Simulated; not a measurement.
# YCrO4 (zircon): the structure under pressure, part 2 of 3

Aim: for YCrO4 (zircon), follow the structure under pressure.

DFT r2SCAN, scalar-relativistic, plane waves, PAW. The steps go on from the part before.

## 3. Cell and atoms relaxed at 4 GPa

It takes the final geometry of step 2.

Contents of input.yaml:

```yaml
crystal:
  lattice:
    - [-3.5591470457, 3.5591470457, 3.1194568055]
    - [3.5591470457, -3.5591470457, 3.1194568055]
    - [3.5591470457, 3.5591470457, -3.1194568055]
  atoms:
    - { symbol: "Y", position: [0.875, 0.125, 0.75] }
    - { symbol: "Y", position: [0.125, 0.875, 0.25] }
    - { symbol: Cr, position: [0.625, 0.375, 0.25], spin: 1.0 }
    - { symbol: Cr, position: [0.375, 0.625, 0.75], spin: 1.0 }
    - { symbol: O, position: [0.6364180638, 0.202734579, 0.4336834849] }
    - { symbol: O, position: [0.3635819362, 0.797265421, 0.5663165151] }
    - { symbol: O, position: [0.202734579, 0.2690510941, 0.5663165151] }
    - { symbol: O, position: [0.797265421, 0.7309489059, 0.4336834849] }
    - { symbol: O, position: [0.2690510941, 0.202734579, 0.0663165151] }
    - { symbol: O, position: [0.7309489059, 0.797265421, 0.9336834849] }
    - { symbol: O, position: [0.202734579, 0.6364180638, 0.9336834849] }
    - { symbol: O, position: [0.797265421, 0.3635819362, 0.0663165151] }
magnetization:
  spin_polarized: true
scf:
  occupations: { method: gaussian, width: 0.02 }
output:
  forces: true
  stress: true
  eigenvalues: true
  populations: true
hamiltonian:
  xc: r2scan
basis:
  ecutwfc: 520
kpoints:
  mp_grid: { grid: [4, 4, 4] }
relax:
  f_tol: 0.005
  max_steps: 60
  cell: { stress_tol: 0.03, p_target: 4 }
```

Launch:

```
$ dft run input.yaml --threads 4 --pin off --max-ram 10240MiB --backend cpu --events-out ev --progress --plain --runs-dir out
```

What it wrote:

```text
Warning: RAYON_NUM_THREADS=4 ignored (pool sized by the plan → 4); use --threads N
Engine: dft, x86_64-unknown-linux-gnu
Pseudopotentials: kind: paw
Pseudopotential: Y, paw, valence charge 11, recommended cutoff 500 eV (meta_gga), Y.paw
Pseudopotential: Cr, paw, valence charge 14, recommended cutoff 500 eV (meta_gga), Cr.paw
Pseudopotential: O, paw, valence charge 6, recommended cutoff 500 eV (meta_gga), O.paw
Functional definition: r2SCAN
  parameter k0 = 0.174
  parameter k1 = 0.065
  parameter a1 = 4.9479
  exchange = r2scan_x(k0 = k0, k1 = k1, a1 = a1)
  correlation = r2scan_c
Crystal: 12 atoms, lattice volume = 158.063 Å³
Basis set: ecut = 520 eV, 4231 PW (Γ), exchange–correlation on 180×180×180 points (64 copies of the dense FFT grid, shifted against one another)
Bands: 62, of which v1, the nominal top of the filled ones, is band 49 counted from 1 (48 counted from 0)
Symmetry: 16 space group operations
Space group: I41/amd (ITA 141), of the structure as read, at distance tolerance 5.4e-5 Å
Magnetic group: BNS 141.551 (UNI 1211), of the structure as read, at distance tolerance 5.4e-5 Å
k-points: 13 of 64
Non-local potential: Y, projectors of the file, l = 0: 3, l = 1: 2, l = 2: 2, l = 3: 1
Non-local potential: Cr, projectors of the file, l = 0: 3, l = 1: 2, l = 2: 3, l = 3: 1
Non-local potential: O, projectors of the file, l = 0: 2, l = 1: 2, l = 2: 1
PAW form: soft (Blöchl's): semilocal exchange-correlation on the pseudo side does not see the compensation charge
PAW frozen core: Y, regenerated for the run's functional (the file was generated under x = pbe(κ = 0.804, μ = 0.2195149727645171), c = pbe(β = 0.06672455060314922))
PAW frozen core: Cr, regenerated for the run's functional (the file was generated under x = pbe(κ = 0.804, μ = 0.2195149727645171), c = pbe(β = 0.06672455060314922))
PAW frozen core: O, regenerated for the run's functional (the file was generated under x = pbe(κ = 0.804, μ = 0.2195149727645171), c = pbe(β = 0.06672455060314922))
PAW one-centre angular grid: Y, 590 points (default); XC on 160 Gauss nodes
PAW one-centre angular grid: Cr, 590 points (default); XC on 160 Gauss nodes
PAW one-centre angular grid: O, 302 points (default); XC on 160 Gauss nodes
Initial density: superposition of atomic densities (chi_scale 0.1, normalization cell, long waves kept (reshape's long-wave potential 0.00 eV rms))
Starting moments: Σ|m| = 2 μB on 2 of 12 sites
Initial wavefunctions: pseudopotential atomic-orbital guess
Functional: x = r2scan, c = r2scan; τ floored in thin density (d = 2e-4 eV/Å³)
SCF iter   1: F=—  HF=-19051.214423 eV  |F-HF|=—  |Δ(HF+E_count)|=         —  Δρ=5.15e-2 (↑4.36e-2 ↓5.15e-2)  dr2=1.64e1  dr2_τ=3.66e-1  dr2_m=1.69e-1  M=2.000 μB ∫|m|=2.178 μB  β_m=1.00  ethr=3.10e-3  ⟨swp⟩=5.4  Hψ=5349  notcnv=0  defer=12
Mixer restart at iter 1: flushing history
preconditioner: auto → Kerker (q_TF=auto, 2.519 Å⁻¹)  [metal: Δε(μ)=0.012 eV  Ē_g=14.208 eV  σ=0.020 eV  W_gap=0.32  n_scr=46 (ndim 8)  ℏωp=26.1 eV  f_vac=0.000  D(μ)=19.74/eV (n_scr^D=296)]
spin=Collinear: Kerker preconditioning applied to the charge; magnetization (m = ρ↑ − ρ↓) channel mixes plain (no charge-response kernel on spin).
SCF iter   2: F=—  HF=-19047.783625 eV  |F-HF|=—  |Δ(HF+E_count)|=    3.43e0  Δρ=2.56e-2 (↑2.43e-2 ↓2.56e-2)  dr2=4.76e0  dr2_τ=3.59e-2  dr2_m=2.20e-2  M=2.000 μB ∫|m|=2.262 μB  β_m=1.00  ethr=3.10e-3  ⟨swp⟩=3.0  Hψ=3354  notcnv=0  defer=170  κ⁻¹=1.0e0(r=1)
SCF iter   3: F=—  HF=-19046.597496 eV  |F-HF|=—  |Δ(HF+E_count)|=    1.19e0  Δρ=1.57e-2 (↑1.57e-2 ↓1.49e-2)  dr2=1.28e0  dr2_τ=2.03e-2  dr2_m=2.95e-3  M=2.000 μB ∫|m|=2.380 μB  β_m=1.00  ethr=3.10e-3  ⟨swp⟩=2.5  Hψ=2794  notcnv=0  defer=170  κ⁻¹=4.2e-2(r=2)
SCF iter   4: F=—  HF=-19046.721258 eV  |F-HF|=—  |Δ(HF+E_count)|=   1.24e-1  Δρ=9.28e-3 (↑9.28e-3 ↓9.23e-3)  dr2=6.16e-1  dr2_τ=6.68e-3  dr2_m=1.33e-4  M=2.000 μB ∫|m|=2.430 μB  β_m=1.00  ethr=1.31e-3  ⟨swp⟩=2.2  Hψ=2055  notcnv=0  defer=159  κ⁻¹=1.3e-2(r=3)
SCF iter   5: F=—  HF=-19046.822992 eV  |F-HF|=—  |Δ(HF+E_count)|=   1.02e-1  Δρ=4.20e-3 (↑4.20e-3 ↓3.84e-3)  dr2=1.17e-1  dr2_τ=1.29e-3  dr2_m=3.68e-3  M=2.000 μB ∫|m|=2.488 μB  β_m=1.00  ethr=6.28e-4  ⟨swp⟩=3.0  Hψ=3036  notcnv=0  defer=159  κ⁻¹=5.6e-4(r=4)
SCF iter   6: F=—  HF=-19046.890928 eV  |F-HF|=—  |Δ(HF+E_count)|=         —  Δρ=9.49e-3 (↑9.49e-3 ↓2.89e-3)  dr2=7.97e-2  dr2_τ=2.39e-3  dr2_m=2.31e-2  M=2.000 μB ∫|m|=2.447 μB  β_m=1.00  ethr=1.20e-4  ⟨swp⟩=2.0  Hψ=3076  notcnv=0  defer=159
Mixer restart at iter 6: flushing history
SCF iter   7: F=—  HF=-19046.782812 eV  |F-HF|=—  |Δ(HF+E_count)|=   1.08e-1  Δρ=2.18e-3 (↑2.18e-3 ↓1.49e-3)  dr2=1.69e-2  dr2_τ=4.33e-4  dr2_m=1.43e-3  M=2.000 μB ∫|m|=2.448 μB  β_m=1.00  ethr=5.10e-5  ⟨swp⟩=3.0  Hψ=3330  notcnv=0  defer=159
SCF iter   8: F=—  HF=-19046.787321 eV  |F-HF|=—  |Δ(HF+E_count)|=   4.51e-3  Δρ=2.00e-3 (↑2.00e-3 ↓9.79e-4)  dr2=1.15e-2  dr2_τ=1.56e-4  dr2_m=8.50e-4  M=2.000 μB ∫|m|=2.457 μB  β_m=1.00  ethr=1.72e-5  ⟨swp⟩=2.0  Hψ=2470  notcnv=0  defer=159  κ⁻¹=1.0e0(r=1)
SCF iter   9: F=—  HF=-19046.790858 eV  |F-HF|=—  |Δ(HF+E_count)|=   3.54e-3  Δρ=2.31e-3 (↑2.31e-3 ↓1.01e-3)  dr2=1.05e-2  dr2_τ=1.48e-4  dr2_m=7.18e-4  M=2.000 μB ∫|m|=2.475 μB  β_m=1.00  ethr=1.17e-5  ⟨swp⟩=2.0  Hψ=3065  notcnv=0  defer=159  κ⁻¹=1.0e0(r=1)
SCF iter  10: F=—  HF=-19046.793469 eV  |F-HF|=—  |Δ(HF+E_count)|=         —  Δρ=1.74e-3 (↑1.18e-3 ↓1.74e-3)  dr2=6.59e-3  dr2_τ=9.19e-4  dr2_m=4.33e-4  M=2.000 μB ∫|m|=2.493 μB  β_m=1.00  ethr=1.08e-5  ⟨swp⟩=2.1  Hψ=3078  notcnv=0  defer=159
Mixer restart at iter 10: flushing history
SCF iter  11: F=—  HF=-19046.796549 eV  |F-HF|=—  |Δ(HF+E_count)|=   3.08e-3  Δρ=1.11e-3 (↑1.11e-3 ↓1.07e-3)  dr2=4.36e-3  dr2_τ=5.04e-5  dr2_m=1.02e-5  M=2.000 μB ∫|m|=2.488 μB  β_m=1.00  ethr=6.72e-6  ⟨swp⟩=2.0  Hψ=1690  notcnv=0  defer=159  κ⁻¹=1.0e0(r=1)
SCF iter  12: F=—  HF=-19046.798350 eV  |F-HF|=—  |Δ(HF+E_count)|=   1.80e-3  Δρ=1.01e-3 (↑1.01e-3 ↓6.39e-4)  dr2=2.70e-3  dr2_τ=2.56e-5  dr2_m=6.25e-5  M=2.000 μB ∫|m|=2.488 μB  β_m=1.00  ethr=4.45e-6  ⟨swp⟩=2.0  Hψ=1724  notcnv=0  defer=159  κ⁻¹=1.3e-1(r=2)
SCF iter  13: F=—  HF=-19046.800488 eV  |F-HF|=—  |Δ(HF+E_count)|=   2.14e-3  Δρ=1.02e-3 (↑1.02e-3 ↓2.06e-4)  dr2=1.09e-3  dr2_τ=2.24e-5  dr2_m=3.48e-4  M=2.000 μB ∫|m|=2.496 μB  β_m=1.00  ethr=2.75e-6  ⟨swp⟩=2.0  Hψ=3041  notcnv=0  defer=159  κ⁻¹=1.9e-2(r=3)
SCF iter  14: F=—  HF=-19046.801131 eV  |F-HF|=—  |Δ(HF+E_count)|=   6.42e-4  Δρ=3.27e-4 (↑3.27e-4 ↓1.96e-4)  dr2=3.29e-4  dr2_τ=3.32e-6  dr2_m=1.76e-5  M=2.000 μB ∫|m|=2.494 μB  β_m=1.00  ethr=1.12e-6  ⟨swp⟩=2.0  Hψ=2978  notcnv=0  defer=159  κ⁻¹=1.8e-2(r=4)
SCF iter  15: F=—  HF=-19046.800876 eV  |F-HF|=—  |Δ(HF+E_count)|=   2.55e-4  Δρ=5.55e-4 (↑5.55e-4 ↓1.25e-4)  dr2=1.63e-4  dr2_τ=8.95e-6  dr2_m=1.18e-4  M=2.000 μB ∫|m|=2.488 μB  β_m=1.00  ethr=3.36e-7  ⟨swp⟩=2.0  Hψ=2967  notcnv=0  defer=159  κ⁻¹=4.6e-3(r=5)
SCF iter  16: F=—  HF=-19046.801151 eV  |F-HF|=—  |Δ(HF+E_count)|=   2.75e-4  Δρ=9.81e-5 (↑9.22e-5 ↓9.81e-5)  dr2=4.13e-5  dr2_τ=8.15e-7  dr2_m=1.73e-7  M=2.000 μB ∫|m|=2.490 μB  β_m=1.00  ethr=1.66e-7  ⟨swp⟩=2.0  Hψ=2949  notcnv=0  defer=159  κ⁻¹=7.0e-4(r=6)
SCF iter  17: F=—  HF=-19046.801146 eV  |F-HF|=—  |Δ(HF+E_count)|=   5.88e-6  Δρ=2.39e-4 (↑2.39e-4 ↓4.89e-5)  dr2=3.08e-5  dr2_τ=1.47e-6  dr2_m=1.95e-5  M=2.000 μB ∫|m|=2.489 μB  β_m=1.00  ethr=4.21e-8  ⟨swp⟩=2.0  Hψ=2904  notcnv=0  defer=159  κ⁻¹=3.9e-4(r=7)
SCF iter  18: F=—  HF=-19046.801176 eV  |F-HF|=—  |Δ(HF+E_count)|=   3.06e-5  Δρ=1.63e-4 (↑1.63e-4 ↓2.44e-5)  dr2=1.40e-5  dr2_τ=6.65e-7  dr2_m=9.42e-6  M=2.000 μB ∫|m|=2.489 μB  β_m=1.00  ethr=3.14e-8  ⟨swp⟩=2.1  Hψ=2153  notcnv=0  defer=159  κ⁻¹=1.8e-4(r=8)
SCF iter  19: F=—  HF=-19046.801191 eV  |F-HF|=—  |Δ(HF+E_count)|=   1.53e-5  Δρ=2.76e-5 (↑2.76e-5 ↓1.02e-5)  dr2=6.56e-7  dr2_τ=2.30e-8  dr2_m=2.39e-7  M=2.000 μB ∫|m|=2.490 μB  β_m=1.00  ethr=1.42e-8  ⟨swp⟩=2.0  Hψ=2804  notcnv=0  defer=159  κ⁻¹=4.4e-5(r=8)
SCF iter  20: F=—  HF=-19046.801192 eV  |F-HF|=—  |Δ(HF+E_count)|=   5.65e-7  Δρ=1.61e-5 (↑1.61e-5 ↓6.16e-6)  dr2=2.41e-7  dr2_τ=9.52e-9  dr2_m=1.04e-7  M=2.000 μB ∫|m|=2.490 μB  β_m=1.00  ethr=6.70e-10  ⟨swp⟩=2.8  Hψ=2814  notcnv=0  defer=159  κ⁻¹=1.1e-5(r=8)
SCF iter  21: F=—  HF=-19046.801192 eV  |F-HF|=—  |Δ(HF+E_count)|=   3.52e-7  Δρ=4.01e-6 (↑4.01e-6 ↓2.69e-6)  dr2=5.21e-8  dr2_τ=1.12e-9  dr2_m=2.29e-9  M=2.000 μB ∫|m|=2.490 μB  β_m=1.00  ethr=2.46e-10  ⟨swp⟩=2.0  Hψ=2859  notcnv=0  defer=159  κ⁻¹=3.1e-6(r=8)
SCF iter  22: F=-19046.801192 eV  HF=-19046.801192 eV  |F-HF|=2.68e-8  |Δ(HF+E_count)|=   3.49e-8  Δρ=3.89e-6 (↑3.89e-6 ↓2.64e-6)  dr2=5.21e-8  dr2_τ=7.10e-10  dr2_m=3.17e-9  M=2.000 μB ∫|m|=2.490 μB  ethr=5.32e-11  ⟨swp⟩=9.4  Hψ=6407  notcnv=0
at 1 of the mixer's solves, the last at iteration 9, it left a direction of its history that read negative out of its fit and stepped the other way along it
SCF 1 converged in 22 iterations: F = -19046.801192 eV  dr2 = 5.21e-8
relax step   1: F+E_penalty+E_count = -19046.80119238 eV  Δ(F+E_penalty+E_count) = +0.000e0 eV  max|allowed force component| = 1.006e-4 eV/Å  Δτ_max = 0.0000 Å  P = -0.000 GPa  Ω = 158.063 Å³  (22 SCF iters, dr2 threshold 1.00e-7 eV, accepted)
[... from here on, the SCF cycles and remarks between the steps are left out ...]
relax step   2: F+E_penalty+E_count = -19046.68478885 eV  Δ(F+E_penalty+E_count) = +1.164e-1 eV  max|allowed force component| = 2.241e-1 eV/Å  Δτ_max = 0.0181 Å  P = +5.431 GPa  Ω = 151.947 Å³  energy of the carried Pulay correction = +5.012e-3 eV  (13 SCF iters, dr2 threshold 1.20e-6 eV, accepted)
relax step   3: F+E_penalty+E_count = -19046.75688645 eV  Δ(F+E_penalty+E_count) = -7.210e-2 eV  max|allowed force component| = 3.035e-2 eV/Å  Δτ_max = 0.0103 Å  P = +3.810 GPa  Ω = 153.983 Å³  energy of the carried Pulay correction = +3.319e-3 eV  (12 SCF iters, dr2 threshold 1.20e-6 eV, accepted)
relax step   4: F+E_penalty+E_count = -19046.75395237 eV  Δ(F+E_penalty+E_count) = +2.934e-3 eV  max|allowed force component| = 1.260e-2 eV/Å  Δτ_max = 0.0012 Å  P = +3.974 GPa  Ω = 153.848 Å³  energy of the carried Pulay correction = +3.432e-3 eV  (10 SCF iters, dr2 threshold 1.16e-7 eV, accepted)
relax step   5: F+E_penalty+E_count = -19046.75379056 eV  Δ(F+E_penalty+E_count) = +1.618e-4 eV  max|allowed force component| = 2.031e-2 eV/Å  Δτ_max = 0.0026 Å  P = +3.901 GPa  Ω = 153.838 Å³  energy of the carried Pulay correction = +3.441e-3 eV  (11 SCF iters, dr2 threshold 9.92e-9 eV, accepted)
relax step   6: F+E_penalty+E_count = -19046.75300579 eV  Δ(F+E_penalty+E_count) = +7.848e-4 eV  max|allowed force component| = 2.640e-4 eV/Å  Δτ_max = 0.0006 Å  P = +3.998 GPa  Ω = 153.803 Å³  energy of the carried Pulay correction = +3.469e-3 eV  (9 SCF iters, dr2 threshold 4.24e-8 eV, accepted)
relax step   7: F+E_penalty+E_count = -19046.74951971 eV  Δ(F+E_penalty+E_count) = +3.486e-3 eV  max|allowed force component| = 1.736e-4 eV/Å  Δτ_max = 0.0000 Å  P = +4.009 GPa  Ω = 153.803 Å³  stress off target by 9.92e-3 GPa  SCF on the basis re-selected at this cell (its energy is not comparable with the rows above)  (14 SCF iters)
basis re-selected at this cell: Δ(F+E_penalty+E_count) = +3.486e-3 eV, ΔP = +0.011 GPa vs the last step (what re-selecting the basis moved, of the pressure what is left beyond the Pulay correction that the steps carried, after the strain that the cell walked since its last selection, with what the two solves' SCF thresholds leave and, on support functions, any second-order correction that the steps lacked; it is no measure of the basis error at this ecutwfc). This SCF's stress stands 9.92e-3 GPa from its target on what of the cell is left free (relax.cell.stress_tol is 3.00e-2 GPa) and its largest allowed force component is 1.74e-4 eV/Å (relax.f_tol is 5.00e-3 eV/Å): within both
an SCF from antiferromagnetic starting moments (0.00, 0.00, -2.00, 2.00, 0.00, 0.00, 0.00, 0.00, 0.00, 0.00, 0.00, 0.00 Bohr magnetons, atom by atom) was not made, so that it is not known whether that order lies lower: the deck asks for what bars it, or types moments that do (magnetization.spin_polarized, in the input reference, names some of the keys), or the run goes by scf.lower_state_search: light, the default, which as a rule tries one only behind a close that has lost an order of both signs, or on which an open d or half-filled 4f shell of a PAW file has lost a moment that was set nearer to Hund's than to what is left; or, under a Hubbard U, one that names an f shell that the input leaves bare beside given moments, or a larger moment for a shell of low spin that is given one. standard, with a start from the atoms, tries one behind each close (in a relaxation, ahead of its steps or at their end). To set out from that order, type those moments (crystal.atoms[].spin; where shells were raised to Hund's moment, beside crystal.symmetry.detect: false) under scf.lower_state_search: light. The bands of the close that named these starting moments, or of the one ahead of a search that led to it (under cold or Methfessel-Paxton smearing those of the Gaussian ahead of it) read a cost of +44.70 meV for the turn to them, carried on from a small turn (+44.70 by the pairs of d shells alone)
SCF converged after 14 iterations
Stability not checked: this state was not tested for a lower state beside it, because the mixer in use, unlike msr1, does not test its closes by its own steps (another_mixer; see scf.mixing.algorithm and scf.lower_state_search)
Magnetization: 2.0000 μB (50.0000 up, 48.0000 down)
Absolute magnetization: 2.4863 μB (∫|ρ↑−ρ↓|, with the PAW one-centre terms)
Spin contamination: 0.0488 ħ² per cell (⟨S²⟩ above its minimum at these occupations)
Per-site moments (μB) at R_I (Å): [(0.011288778843337751, 0.9364672798358463), (0.011288778843337677, 0.9364672798358463), (0.7893450180044252, 0.6952321686243861), (0.7893450180044251, 0.6952321686243861), (-0.007881429589525183, 0.6952321686243865), (-0.007881429589525195, 0.6952321686243861), (-0.007881429589525134, 0.6952321686243866), (-0.0078814295895252, 0.6952321686243867), (-0.007881429589525098, 0.6952321686243861), (-0.007881429589525226, 0.6952321686243862), (-0.007881429589525056, 0.6952321686243867), (-0.007881429589525157, 0.6952321686243867)]
Free energy (F): -19046.749520 eV
Harris-Foulkes:  -19046.749520 eV  (|F-HF|=1.09e-11)
Internal energy: -19046.747754 eV  (E = F + TS)
E sigma→0 (E₀):  -19046.748637 eV
Entropy (-TS):   -0.001766 eV (-0.147 meV/atom)
Fermi energy:    8.725177 eV
--- Per-component energies (eV) ---
  E_band       = -998.122219
  E_kinetic    = 2703.271292
  E_local      = -8323.757621  (includes V_loc(G=0)·N_el)
  E_nonlocal   = 633.163610
  E_hartree    = 3228.712423
  E_xc         = -1200.161162
  E_vxc        = -1693.777109  (∫ρ·V_xc dr)
  E_paw        = -9363.284786  (= ΣΔE_a)
  E_vpaw       = -879.668906  (= ΣTr[D̂ρ^β])
  E_aug_tail   = 0.006527  (compensation charges beyond the density's cutoff)
  E_vtau       = 105.215313  (kinetic-family band-sum trace: ∫τ·v_τ [+ j·A + Jᵃ·Aᵃ] dr)
  E_ewald      = -6723.589948
  E_core_change = -1.108089  (= ΣΔE_core)
  E_smearing   = -0.001766  (= −TS)
  E_closure    = 0.000000  (closes the sum)
  Σ components = -19046.749520   (vs F -19046.749520, Δ=0.00e0)
--- Forces (eV/Å), atoms counted from 1 ---
  atom   1  Y     -0.00000000    -0.00000000     0.00000000
  atom   2  Y      0.00000000    -0.00000000     0.00000000
  atom   3  Cr    -0.00000000    -0.00000000     0.00000000
  atom   4  Cr     0.00000000     0.00000000     0.00000000
  atom   5  O      0.00000000     0.00017356     0.00001069
  atom   6  O      0.00000000    -0.00017356    -0.00001069
  atom   7  O     -0.00017356    -0.00000000     0.00001069
  atom   8  O      0.00017356     0.00000000    -0.00001069
  atom   9  O      0.00000000    -0.00017356     0.00001069
  atom  10  O      0.00000000     0.00017356    -0.00001069
  atom  11  O      0.00017356     0.00000000     0.00001069
  atom  12  O     -0.00017356    -0.00000000    -0.00001069
  max |Σ_I F_I| component: 6.83e-18 eV/Å
--- Stress (GPa, compression-positive) ---
        4.009919      -0.000000       0.000000
       -0.000000       4.009919       0.000000
        0.000000      -0.000000       4.006254
  P = ⅓ Tr σ = 4.0087 GPa (40.087 kbar)
--- Band table (eV; the first three rows and the last of 26) ---
  k-point 0 ↑: bands = ["-68.2100", "-68.2098", "-38.4352", "-38.4352", "-38.4326", "-38.4326", "-38.4059", "-38.4058", "-34.4412", "-34.4104", "-14.4856", "-14.4856", "-14.2753", "-14.0241", "-13.9171", "-13.9171", "-11.7952", "-11.1287", "-10.7459", "-10.6832", "-10.6832", "-10.3090", "-10.1702", "-10.1702", "1.6140", "2.0960", "2.1409", "2.2408", "2.6272", "2.6272", "2.7791", "3.1319", "3.1319", "3.2603", "3.2603", "3.2694", "3.5092", "3.8429", "4.0620", "4.4522", "4.8704", "4.8704", "5.6894", "5.6894", "5.7463", "5.7697", "5.7697", "6.2317", "8.0257", "8.3336", "8.7231", "9.1661", "9.7501", "10.8276", "11.3134", "11.3134", "11.7413", "11.7413", "13.4507", "14.2133", "14.3644", "14.3644"]
[... 3 lines left out ...]
--- Relaxed structure (6 steps of the walk, 6 accepted, 1 SCFs on fresh bases) ---
  F+E_penalty+E_count = -19046.74951971 eV   max|allowed force component| = 1.736e-4 eV/Å   (the final SCF, on the basis selected at the relaxed cell)
  cell:  # Å, volume = 153.8029 Å³
    - [-3.521483902668721, 3.521483902668721, 3.1006530404000467]
    - [3.521483902668721, -3.521483902668721, 3.1006530404000467]
    - [3.521483902668721, 3.521483902668721, -3.1006530404000467]
  atoms:
    - { symbol: Y, position: [0.8750000000000001, 0.12500000000000006, 0.7500000000000002] }
    - { symbol: Y, position: [0.12499999999999997, 0.8749999999999999, 0.24999999999999997] }
    - { symbol: Cr, position: [0.6249999999999999, 0.37499999999999994, 0.25] }
    - { symbol: Cr, position: [0.37500000000000006, 0.625, 0.75] }
    - { symbol: O, position: [0.6375600787254202, 0.20257843007460705, 0.4349816486508132] }
    - { symbol: O, position: [0.3624399212745799, 0.7974215699253928, 0.5650183513491869] }
    - { symbol: O, position: [0.20257843007460702, 0.26759678142379395, 0.5650183513491869] }
    - { symbol: O, position: [0.7974215699253931, 0.7324032185762063, 0.43498164865081307] }
    - { symbol: O, position: [0.26759678142379395, 0.20257843007460702, 0.06501835134918692] }
    - { symbol: O, position: [0.7324032185762062, 0.797421569925393, 0.9349816486508131] }
    - { symbol: O, position: [0.20257843007460702, 0.6375600787254203, 0.9349816486508132] }
    - { symbol: O, position: [0.797421569925393, 0.36243992127458, 0.06501835134918693] }
--- Löwdin populations: 12 sites ---
  site symbol       q [e]    m [muB]
     0      Y      9.7759     0.0515
     1      Y      9.7759     0.0515
     2     Cr     12.6060     0.9301
     3     Cr     12.6060     0.9301
     4      O      6.6017    -0.0037
     5      O      6.6017    -0.0037
     6      O      6.6017    -0.0037
     7      O      6.6017    -0.0037
     8      O      6.6017    -0.0037
     9      O      6.6017    -0.0037
    10      O      6.6017    -0.0037
    11      O      6.6017    -0.0037
  spilling = 0.004310 (of n_electrons = 98.000000)
```

Wall time 2.7 min (4 threads of Intel Xeon at 2.70GHz, shared host); peak memory 1.2 GiB.

Relaxation path:

```
step  E - E(step 1) (eV/cell)  largest force component (eV/Å)  pressure (GPa)  volume (Å³)
   1                   0.0000                          0.0001            0.00       158.06
   2                   0.1164                          0.2241            5.43       151.95
   3                   0.0443                          0.0303            3.81       153.98
   4                   0.0472                          0.0126            3.97       153.85
   5                   0.0474                          0.0203            3.90       153.84
   6                   0.0482                          0.0003            4.00       153.80
   7                   0.0517                          0.0002            4.01       153.80
```

Step 1 is the start. Step 7 repeats the geometry before it on a plane-wave basis chosen anew for that cell, so its energy need not be comparable with the rows above.

Lengths and angles in the start's conventional setting:

«Before» is this run's own start.

|  | before | after | change |
| --- | --- | --- | --- |
| a (Å) | 7.118 | 7.043 | -1.1 % |
| b (Å) | 7.118 | 7.043 | -1.1 % |
| c (Å) | 6.239 | 6.201 | -0.6 % |
| volume (Å³/atom) | 13.17 | 12.82 | -2.7 % |
| shortest distance (Å) | 1.693 | 1.685 | -0.4 % |
| space group (0.01 Å) | I4_1/amd | I4_1/amd | same |

The run keeps the 16 symmetry operations of the start, so it could not have lowered the symmetry.

Site by site:

```
atom  moment in the atom's sphere (μB)  Löwdin electrons
  Y1                              0.01              9.78
  Y2                              0.01              9.78
 Cr3                              0.79             12.61
 Cr4                              0.79             12.61
  O5                             -0.01              6.60
  O6                             -0.01              6.60
  O7                             -0.01              6.60
  O8                             -0.01              6.60
  O9                             -0.01              6.60
 O10                             -0.01              6.60
 O11                             -0.01              6.60
 O12                             -0.01              6.60
```

The Löwdin counts miss 0.42 of the 98 electrons, which the atomic orbitals do not span, so they are no charges.

(Part 2 of 3 ends here.)
